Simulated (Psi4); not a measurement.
# UCCSD/def2-SVP (core potential, sweep point 1) run of SnH3 (SMILES [SnH3])

What is the vertical ionisation energy of SnH3 at UCCSD/def2-SVP (core potential, sweep point 1)? 

The calculation is run with Psi4 1.11.

## (1) The system as given

SnH3 has 4 atoms, charge 0, and is taken as a doublet. SMILES: `[SnH3]`. The shape is that of a PBE0-D4/def2-TZVP optimisation.

Bond lengths: Sn1–H2 1.715 Å, Sn1–H3 1.715 Å, Sn1–H4 1.715 Å. Angles: H2–Sn1–H3 109.6°, H2–Sn1–H4 109.6°, H3–Sn1–H4 109.6°.

## (2) A single-point energy at UCCSD/def2-SVP (core potential, sweep point 1)

Contents of calc.dat:

```
memory 1600 MB

molecule mol {
  0 2
  Sn     0.280200    -0.211600    -0.271700
  H      1.055200     0.011000     1.241700
  H     -1.125000    -1.172200    -0.064000
  H     -0.154900     1.312500    -0.926300
  symmetry c1
}

set reference uhf
set puream true
set scf_type pk
set num_frozen_docc 4
set maxiter 150

e_tot, wfn = energy('ccsd/def2-SVP', return_wfn=True)
print_variables()
```

Started as:

```bash
$ psi4 -i calc.dat -o calc.out -n 1
```

calc.out, cut to the lines that bear on the results:

```text
[...]
    !!!  WARNING: ECP capability is in beta. Please check occupations closely.  !!!
[...]
  Running in c1 symmetry.
[...]
  Nuclear repulsion =   20.933398960836097
[...]
  Multiplicity = 2
[...]
  Nalpha       = 13
  Nbeta        = 12
[...]
    Number of basis functions: 41
[...]
   @UHF iter   1:  -215.02513733682542   -1.77942e+00   3.69604e-03 DIIS/ADIIS
[...]
   @UHF iter  12:  -215.03859836613549   -1.59162e-12   5.10798e-09 DIIS
[...]
   @S^2 Observed:                7.531030930E-01
[...]
    Orbital Energies [Eh]
    ---------------------
    Alpha Occupied:
       1A     -5.866565     2A     -4.058535     3A     -4.052124
       4A     -4.052124     5A     -1.322308     6A     -1.322308
       7A     -1.321470     8A     -1.316227     9A     -1.316227
      10A     -0.675817    11A     -0.450945    12A     -0.450941
      13A     -0.314673
    Alpha Virtual:
      14A      0.126920    15A      0.126922    16A      0.157942
      17A      0.266717    18A      0.347377    19A      0.347377
      20A      0.349707    21A      0.466654    22A      0.466654
      23A      0.554140    24A      0.591021    25A      0.591022
[...]
  @UHF Final Energy:  -215.03859836613549
   => Energetics <=
    Nuclear Repulsion Energy =             20.9333989608360973
    One-Electron Energy =                -419.3264014844253325
    Two-Electron Energy =                 183.3544041574537573
    Total Energy =                       -215.0385983661354885
  UHF NO Occupations:
  HONO-2 :   11  A 1.9998538
  HONO-1 :   12  A 1.9987780
[...]
 Multipole Moments:
 ------------------------------------------------------------------------------------
     Multipole            Electronic (a.u.)      Nuclear  (a.u.)        Total (a.u.)
 ------------------------------------------------------------------------------------
 L = 1.  Multiply by 2.5417464519 to convert [e a0] to [Debye]
 Dipole X            :          1.7151258           -1.6005023            0.1146235
 Dipole Y            :         -1.2656571            1.1810334           -0.0846237
 Dipole Z            :         -1.7170566            1.6023052           -0.1147514
 Magnitude           :                                                    0.1829415
[...]
      * MP2 total energy                      = -215.147412929167359
[...]
      * CCSD total energy                     = -215.172476409064529
[...]
```

Wall time 5.7 s (1 thread of Intel Xeon Platinum 8488C (Sapphire Rapids), shared host); peak memory 0.2 GiB.

## (3) The singlet cation, same level

Contents of input.dat:

```
memory 1600 MB

molecule {
  1 1
  Sn     0.280200    -0.211600    -0.271700
  H      1.055200     0.011000     1.241700
  H     -1.125000    -1.172200    -0.064000
  H     -0.154900     1.312500    -0.926300
  symmetry c1
}

set puream true
set scf_type pk
set num_frozen_docc 4

e, wfn = energy("ccsd/def2-SVP", return_wfn=True)
```

Started as:

```bash
$ psi4 -n 1 input.dat output.dat
```

output.dat, cut to the lines that bear on the results:

```text
[...]
    !!!  WARNING: ECP capability is in beta. Please check occupations closely.  !!!
[...]
  Running in c1 symmetry.
[...]
  Nuclear repulsion =   20.933398960836097
[...]
  Multiplicity = 1
[...]
  Nalpha       = 12
  Nbeta        = 12
[...]
    Number of basis functions: 41
[...]
   @RHF iter   1:  -214.72056881593730   -1.47485e+00   3.87723e-03 ADIIS/DIIS
[...]
   @RHF iter  10:  -214.74447973244435   -7.67386e-13   1.91922e-09 DIIS
[...]
    Orbital Energies [Eh]
    ---------------------
    Doubly Occupied:
       1A     -6.153848     2A     -4.349876     3A     -4.337589
       4A     -4.337589     5A     -1.614528     6A     -1.610961
       7A     -1.610961     8A     -1.597692     9A     -1.597692
      10A     -0.900331    11A     -0.682172    12A     -0.682167
[...]
  @RHF Final Energy:  -214.74447973244435
   => Energetics <=
    Nuclear Repulsion Energy =             20.9333989608360973
    One-Electron Energy =                -412.4049444106301507
    Two-Electron Energy =                 176.7270657173497170
    Total Energy =                       -214.7444797324443471
[...]
 Multipole Moments:
 ------------------------------------------------------------------------------------
     Multipole            Electronic (a.u.)      Nuclear  (a.u.)        Total (a.u.)
 ------------------------------------------------------------------------------------
 L = 1.  Multiply by 2.5417464519 to convert [e a0] to [Debye]
 Dipole X            :          1.9453092           -1.6005023            0.3448068
 Dipole Y            :         -1.4354659            1.1810334           -0.2544325
 Dipole Z            :         -1.9475036            1.6023052           -0.3451984
 Magnitude           :                                                    0.5502632
[...]
      * MP2 total energy                      = -214.846594781333380
[...]
      * CCSD total energy                     = -214.872427840181729
[...]
```

Wall time 4.5 s (1 thread of Intel Xeon Platinum 8488C (Sapphire Rapids), shared host); peak memory 0.2 GiB.

## (4) What came out

At UCCSD/def2-SVP (core potential, sweep point 1), 4 core orbitals frozen:

| quantity | value |
| --- | --- |
| doublet SnH3: total energy | -215.17248 Eh |
| doublet SnH3: HOMO energy (Hartree–Fock orbitals) (highest over α and β) | -8.56 eV |
| doublet SnH3: LUMO energy (Hartree–Fock orbitals) (lowest over α and β) | 0.50 eV |
| doublet SnH3: correlation energy (4 core orbitals frozen) | -133.9 mEh |
| doublet SnH3: ⟨S²⟩ of the reference determinant | 0.753 |
| doublet SnH3: T1 diagnostic | 0.013 |
| singlet cation: total energy | -214.87243 Eh |
| singlet cation: HOMO energy (Hartree–Fock orbitals) | -18.56 eV |
| singlet cation: LUMO energy (Hartree–Fock orbitals) | -7.45 eV |
| singlet cation: HOMO–LUMO gap (Hartree–Fock orbitals) | 11.12 eV |
| singlet cation: correlation energy (4 core orbitals frozen) | -127.9 mEh |
| singlet cation: T1 diagnostic | 0.009 |
| vertical ionisation energy (to the singlet cation) | 8.165 eV |

Removing an electron at fixed nuclei costs 8.16 eV (788 kJ/mol). 
